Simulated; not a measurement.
**Es³⁺ in [Hg] 5f10.5 6p5.5: an all-electron calculation**

Wanted: eigenvalues, radial structure and energy terms of the einsteinium ion Es3+.

The numbers are computed with a radial shooting solver on a logarithmic mesh, Libxc functionals (scalar-relativistic Kohn-Sham, BLYP, spin-polarised, spherical densities, finite nucleus; open shells are filled with parallel spins first), except any that are marked as measured or tabulated.

### Step 1. The system

```
element            : einsteinium (Z = 99)
charge             : +3
electrons          : 96
configuration      : [Hg] 5f10.5 6p5.5
nuclear rms radius : 5.8505 fm
```

In the logs a row gives level, spin channel, occupation and eigenvalue; Etot, Ekin, Encl (electron-nucleus), Eh (Hartree) and Exc are energies, all in hartree; err is the last residual, it the number of iterations.

### Step 2. The run

The run's settings:

```text
Z 99
configuration [Hg] 5f10.5 6p5.5 7s0 6d0
relativity scalar-relativistic
functional b88,lyp
spin polarised
nucleus finite rms 5.8505 fm
c 137.035999084
```

Run with:

```
$ python run_ks.py task.json out
```

All runs below come from this command, one after another.

Standard output:

```text
1s      1   1.0000       -5109.15050206
2s      1   1.0000        -984.11916570
2p      1   3.0000        -795.05067767
3s      1   1.0000        -254.95998323
3p      1   3.0000        -203.34742657
3d      1   5.0000        -163.46785929
4s      1   1.0000         -68.39061638
4p      1   3.0000         -51.57923585
4d      1   5.0000         -36.39355836
4f      1   7.0000         -20.93840697
5s      1   1.0000         -16.46454529
5p      1   3.0000         -11.09401704
5d      1   5.0000          -5.92735070
5f      1   7.0000          -1.24036897
6s      1   1.0000          -3.19854606
6p      1   3.0000          -1.92728384
7s      1   0.0000          -0.90522256
6d      1   0.0000          -0.87308287
1s      2   1.0000       -5109.14965909
2s      2   1.0000        -984.11811883
2p      2   3.0000        -795.04937986
3s      2   1.0000        -254.94163317
3p      2   3.0000        -203.32791100
3d      2   5.0000        -163.45231494
4s      2   1.0000         -68.37833206
4p      2   3.0000         -51.56889548
4d      2   5.0000         -36.38201331
4f      2   7.0000         -20.92049312
5s      2   1.0000         -16.40881180
5p      2   3.0000         -11.02378978
5d      2   5.0000          -5.84601332
5f      2   3.5000          -1.15851974
6s      2   1.0000          -3.12035492
6p      2   2.5000          -1.86712425
7s      2   0.0000          -0.89069029
6d      2   0.0000          -0.84431587
Etot -33793.95489478407
Ekin 41067.455560167495
Encl -86668.51843015617
Eh 12347.686593456481
Exc -540.5786182518752
err 7.28754501061483e-09
it 16
```

It took 0.4 s on 1 thread of Intel Xeon Platinum 8488C, shared host; peak memory 0.24 GiB.

Residual by iteration: 2.7e+01, 1.3e+01, 1.7e+00, 1.6e+00, 4.2e-01, 8.6e-02, 2.7e-03, 5.6e-03, 4.5e-04, 3.3e-04, 6.3e-05, 7.5e-06, 1.1e-07, 3.2e-08, 7.3e-09, 7.3e-09.

### Step 3. Shells

Sizes of the orbitals, from the radial functions (bohr):

```
  level  occupation  energy (eV)      <r>  outermost maximum (interpolated)  90 % within  nodes
  1s up           1      -139027  0.01220                           0.00707       0.0228      0
1s down           1      -139027  0.01220                           0.00707       0.0228      0
  2s up           1       -26779  0.05115                            0.0430       0.0802      1
2s down           1       -26779  0.05115                            0.0430       0.0802      1
  2p up           3       -21634  0.04872                            0.0376       0.0799      0
2p down           3       -21634  0.04872                            0.0376       0.0799      0
  3s up           1      -6937.8   0.1322                             0.122        0.195      2
3s down           1      -6937.3   0.1322                             0.122        0.195      2
  3p up           3      -5533.4   0.1382                             0.127        0.207      1
3p down           3      -5532.8   0.1382                             0.127        0.207      1
  3d up           5      -4448.2   0.1262                             0.104        0.195      0
3d down           5      -4447.8   0.1262                             0.104        0.195      0
  4s up           1      -1861.0   0.2841                             0.271        0.406      3
4s down           1      -1860.7   0.2841                             0.271        0.406      3
  4p up           3      -1403.5   0.3093                             0.294        0.446      2
4p down           3      -1403.3   0.3093                             0.294        0.446      2
  4d up           5      -990.32   0.3197                             0.296        0.472      1
4d down           5      -990.01   0.3197                             0.296        0.471      1
  4f up           7      -569.76   0.3101                             0.254        0.476      0
4f down           7      -569.28   0.3100                             0.254        0.476      0
  5s up           1      -448.02   0.5781                             0.553        0.814      4
5s down           1      -446.51   0.5774                             0.553        0.813      4
  5p up           3      -301.88   0.6551                             0.619        0.930      3
5p down           3      -299.97   0.6542                             0.618        0.929      3
  5d up           5      -161.29   0.7577                             0.691         1.10      2
5d down           5      -159.08   0.7567                             0.690         1.10      2
  6s up           1      -87.037    1.264                              1.16         1.79      5
6s down           1      -84.909    1.269                              1.16         1.80      5
  6p up           3      -52.444    1.575                              1.40         2.27      4
6p down         2.5      -50.807    1.591                              1.41         2.30      4
  5f up           7      -33.752    1.098                             0.844         1.74      1
5f down         3.5      -31.525    1.111                             0.844         1.78      1
  7s up           0      -24.632    2.967                              2.73         4.18      6
7s down           0      -24.237    3.002                              2.77         4.23      6
  6d up           0      -23.758    2.341                              1.97         3.48      3
6d down           0      -22.975    2.397                              2.01         3.56      3
```

Radial density 4πr²ρ:

```
r (bohr)  4πr²ρ (e/bohr)
0.000692           20.86
 0.00110           36.74
 0.00177           61.91
 0.00281           95.30
 0.00450           130.0
 0.00716           146.8
  0.0115           134.8
  0.0183           131.8
  0.0293           182.1
  0.0466           188.1
  0.0746           161.7
   0.119           189.3
   0.190           124.1
   0.303           131.6
   0.485           52.19
   0.772           40.45
    1.24           16.89
    1.97           4.542
    3.15          0.2461
```

Electron localisation function: r (bohr), ELF and a bar.

```
 0.000507  1.00 ##############################
 0.000806  1.00 ##############################
  0.00129  1.00 ##############################
  0.00206  1.00 ##############################
  0.00330  1.00 ##############################
  0.00524  0.98 ##############################
  0.00840  0.88 ##########################
   0.0134  0.45 ##############
   0.0214  0.42 ############
   0.0341  0.74 ######################
   0.0546  0.48 ##############
   0.0869  0.52 ################
    0.139  0.58 #################
    0.222  0.50 ###############
    0.355  0.57 #################
    0.565  0.51 ###############
    0.906  0.49 ###############
     1.44  0.52 ###############
     2.31  0.25 #######
     3.67  0.00
```

Slater integrals of the outer shells (eV):

| integral | shells | value |
| --- | --- | --- |
| F0 | 5f, 5f | 22.595 |
| F2 | 5f, 5f | 11.187 |
| F4 | 5f, 5f | 7.295 |
| F6 | 5f, 5f | 5.353 |
| F0 | 5f, 6p | 17.663 |
| F2 | 5f, 6p | 7.707 |
| G2 | 5f, 6p | 4.941 |
| G4 | 5f, 6p | 3.663 |
| F0 | 5f, 6s | 20.514 |
| G3 | 5f, 6s | 6.335 |

X-ray form factor f at sin θ/λ (1/Å): 0.05: 95.12, 0.15: 88.89, 0.25: 79.69, 0.4: 66.63, 0.6: 54.06, 1: 38.71, 1.5: 27.45.

### Step 4. Results

```
                        quantity                     value
                    total energy       -33793.9549 hartree
exchange-correlation share of it                    1.60 %
                            −T/E                    1.2152
          highest occupied level       5f down, -31.525 eV
    most extended occupied level  6p down, <r> = 1.59 bohr
 radius at density 0.001 e/bohr³                 3.36 bohr
    maxima of the radial density                         4
```

**Reading.** 6 principal shells are occupied and 4 maxima appear in the radial density; where shells overlap, one shows as a shoulder or not at all. Relativity lifts −T/E to 1.215. This is not the tabulated ground configuration, so its levels and sizes aren't those of the ground state, and no measured value stands beside it.
